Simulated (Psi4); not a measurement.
**PbO (SMILES [O][Pb]): CAM-B3LYP/def2-TZVP (core potential)**

Aim: the vertical singlet–triplet gap of PbO at CAM-B3LYP/def2-TZVP (core potential), from 2 runs. 

The calculation is run with Psi4 1.11.

## 1. Starting point

The species is PbO (2 atoms), meant as a singlet with charge 0. SMILES: `[O][Pb]`. Geometry: the measured bond length.

Bond lengths: O1–Pb2 1.922 Å.

## 2. Energy and forces at CAM-B3LYP/def2-TZVP (core potential)

input.in reads:

```
memory 1600 mb

molecule {
  0 1
  O      0.000000     0.000000     0.000000
  Pb     0.000000     0.000000     1.921813
  symmetry c1
  no_reorient
  no_com
}

set reference rks
set puream true
set e_convergence 1e-09
set d_convergence 1e-08
set scf_type pk
set dft_radial_points 99
set dft_spherical_points 590

e, wfn = gradient("cam-b3lyp/def2-TZVP", return_wfn=True)
oeprop(wfn, "MULLIKEN_CHARGES", "MAYER_INDICES", "LOWDIN_CHARGES")
print_variables()
```

Command:

```
$ psi4 -i input.in -o input.out -n 1
```

input.out:

```text
[...]
    !!!  WARNING: ECP capability is in beta. Please check occupations closely.  !!!
[...]
  Running in c1 symmetry.
[...]
  Nuclear repulsion =   48.462149583710797
[...]
  Multiplicity = 1
[...]
  Nalpha       = 15
  Nbeta        = 15
[...]
    Number of basis functions: 81
[...]
 WARNING: Atomic UHF is not converging! Try casting from a smaller basis or call Rob at CCMST.
   -------------------------
[...]
   @RKS iter   1:  -267.51936114321222   -1.34703e+00   1.36781e-02 ADIIS/DIIS
[...]
   @RKS iter  14:  -268.05340866445840   -5.68434e-13   3.80257e-09 DIIS
[...]
    Orbital Energies [Eh]
    ---------------------
    Doubly Occupied:
       1A    -19.148373     2A     -5.591570     3A     -3.429195
       4A     -3.429195     5A     -3.415636     6A     -0.994240
       7A     -0.933366     8A     -0.933366     9A     -0.922088
      10A     -0.922088    11A     -0.859186    12A     -0.537642
      13A     -0.320540    14A     -0.320540    15A     -0.316148
[...]
  @RKS Final Energy:  -268.05340866445840
   => Energetics <=
    Nuclear Repulsion Energy =             48.4621495837107972
    One-Electron Energy =                -536.9752342580611639
    Two-Electron Energy =                 238.2452872516074081
    DFT Exchange-Correlation Energy =     -17.7856112417154826
    Empirical Dispersion Energy =           0.0000000000000000
    VV10 Nonlocal Energy =                  0.0000000000000000
    Total Energy =                       -268.0534086644584022
[...]
 Multipole Moments:
 ------------------------------------------------------------------------------------
     Multipole            Electronic (a.u.)      Nuclear  (a.u.)        Total (a.u.)
 ------------------------------------------------------------------------------------
 L = 1.  Multiply by 2.5417464519 to convert [e a0] to [Debye]
 Dipole X            :         -0.0000000            0.0000000           -0.0000000
 Dipole Y            :         -0.0000000            0.0000000           -0.0000000
 Dipole Z            :        -77.9445072           79.8974052            1.9528979
 Magnitude           :                                                    1.9528979
[...]
  -Total Gradient:
     Atom            X                  Y                   Z
    ------   -----------------  -----------------  -----------------
       1        0.000000000177     0.000000001379    -0.015166433957
       2       -0.000000000177    -0.000000001379     0.015173891130
[...]
  Mulliken Charges: (a.u.)
   Center  Symbol    Alpha    Beta     Spin     Total
       1     O     4.33230  4.33230  0.00000 -0.66459
       2    PB    10.66770 10.66770  0.00000  0.66459
   Total alpha = 15.00000, Total beta = 15.00000, Total charge =  0.00000
  Lowdin Charges: (a.u.)
   Center  Symbol    Alpha    Beta     Spin     Total
       1     O     4.25392  4.25392  0.00000 -0.50785
       2    PB    10.74608 10.74608  0.00000  0.50785
  Total alpha = 15.00000, Total beta = 15.00000, Total charge = -0.00000
[...]
```

Run time: 9.6 s. Hardware: 1 thread of AMD EPYC 9R45 (Zen 5), shared host; peak memory 0.55 GiB.

## 3. The triplet at the same level

opb.xyz reads:

```xyz
2
OPb
O      0.000000     0.000000     0.000000
Pb     0.000000     0.000000     1.921813
```

run.py reads:

```python
import psi4

psi4.set_memory(1600000000)
psi4.set_num_threads(1)
psi4.set_output_file('output.dat', False)

with open('opb.xyz') as f:
    atoms = ''.join(f.readlines()[2:])
m = psi4.geometry('0 3\n' + atoms + 'symmetry c1\nno_reorient\nno_com')

psi4.set_options({
    'basis': 'def2-TZVP',
    'reference': 'uks',
    'puream': True,
    'e_convergence': 1e-09,
    'd_convergence': 1e-08,
    'scf_type': 'pk',
    'dft_radial_points': 99,
    'dft_spherical_points': 590,
    'maxiter': 100,
})

result, w = psi4.gradient('cam-b3lyp', molecule=m, return_wfn=True)
psi4.oeprop(w, 'MAYER_INDICES', 'MULLIKEN_CHARGES', 'DIPOLE', title='CAM-B3LYP')
print('gradient / Eh bohr^-1')
print(result.np.round(6))
print(f'energy = {w.energy():.10f} Eh')
```

Command:

```
$ python run.py
```

output.dat, shortened:

```text
[...]
    !!!  WARNING: ECP capability is in beta. Please check occupations closely.  !!!
[...]
  Running in c1 symmetry.
[...]
  Nuclear repulsion =   48.462149583710797
[...]
  Multiplicity = 3
[...]
  Nalpha       = 16
  Nbeta        = 14
[...]
    Number of basis functions: 81
[...]
   @UKS iter   1:  -267.55423211591892   -1.38190e+00   1.15331e-02 ADIIS/DIIS
[...]
   @UKS iter  24:  -267.95661175048826    1.43189e-10   5.56537e-09 DIIS
[...]
   @S^2 Observed:                2.011223483E+00
[...]
  @UKS Final Energy:  -267.95661175048826
   => Energetics <=
    Nuclear Repulsion Energy =             48.4621495837107972
    One-Electron Energy =                -536.2230600288353344
    Two-Electron Energy =                 237.5878183528259626
    DFT Exchange-Correlation Energy =     -17.7835196581897144
    Empirical Dispersion Energy =           0.0000000000000000
    VV10 Nonlocal Energy =                  0.0000000000000000
    Total Energy =                       -267.9566117504882641
[...]
  -Total Gradient:
     Atom            X                  Y                   Z
    ------   -----------------  -----------------  -----------------
       1        0.000000000673     0.000000031978     0.049504259415
       2       -0.000000000678    -0.000000032072    -0.049498201803
[...]
 Multipole Moments:
 ------------------------------------------------------------------------------------
     Multipole            Electronic (a.u.)      Nuclear  (a.u.)        Total (a.u.)
 ------------------------------------------------------------------------------------
 L = 1.  Multiply by 2.5417464519 to convert [e a0] to [Debye]
 Dipole X            :          0.0000006            0.0000000            0.0000006
 Dipole Y            :          0.0000154            0.0000000            0.0000154
 Dipole Z            :        -78.6440132           79.8974052            1.2533919
 Magnitude           :                                                    1.2533919
[...]
  Mulliken Charges: (a.u.)
   Center  Symbol    Alpha    Beta     Spin     Total
       1     O     4.67568  3.80872  0.86697 -0.48440
       2    PB    11.32432 10.19128  1.13303  0.48440
   Total alpha = 16.00000, Total beta = 14.00000, Total charge = -0.00000
  Mayer Bond Indices:
  Total Bond Index:
  Irrep: 1 Size: 2 x 2
                 1                   2
[...]
```

On the terminal:

```text
gradient / Eh bohr^-1
[[ 0.        0.        0.049504]
 [-0.       -0.       -0.049498]]
energy = -267.9566117505 Eh
```

It took 15 s on 1 thread of AMD EPYC 9R45 (Zen 5), shared host; peak memory 0.55 GiB.

## 4. Results

Level: CAM-B3LYP/def2-TZVP (core potential).

```
                                        quantity          value
                           singlet: total energy  -268.05341 Eh
                          singlet: dipole moment         4.96 D
                            singlet: HOMO energy       -8.60 eV
                            singlet: LUMO energy       -1.36 eV
                          singlet: HOMO–LUMO gap        7.25 eV
               singlet: largest force on an atom     0.780 eV/Å
                           triplet: total energy  -267.95661 Eh
                          triplet: dipole moment         3.19 D
     triplet: HOMO energy (highest over α and β)       -5.52 eV
      triplet: LUMO energy (lowest over α and β)       -3.70 eV
                                   triplet: ⟨S²⟩          2.011
               triplet: largest force on an atom     2.546 eV/Å
vertical energy of the triplet above the singlet       2.634 eV
```

In words: At this shape the triplet lies 2.63 eV (254 kJ/mol) above the singlet. The largest force (singlet) is 0.78 eV/Å: the shape isn't a stationary point for this species at this level.
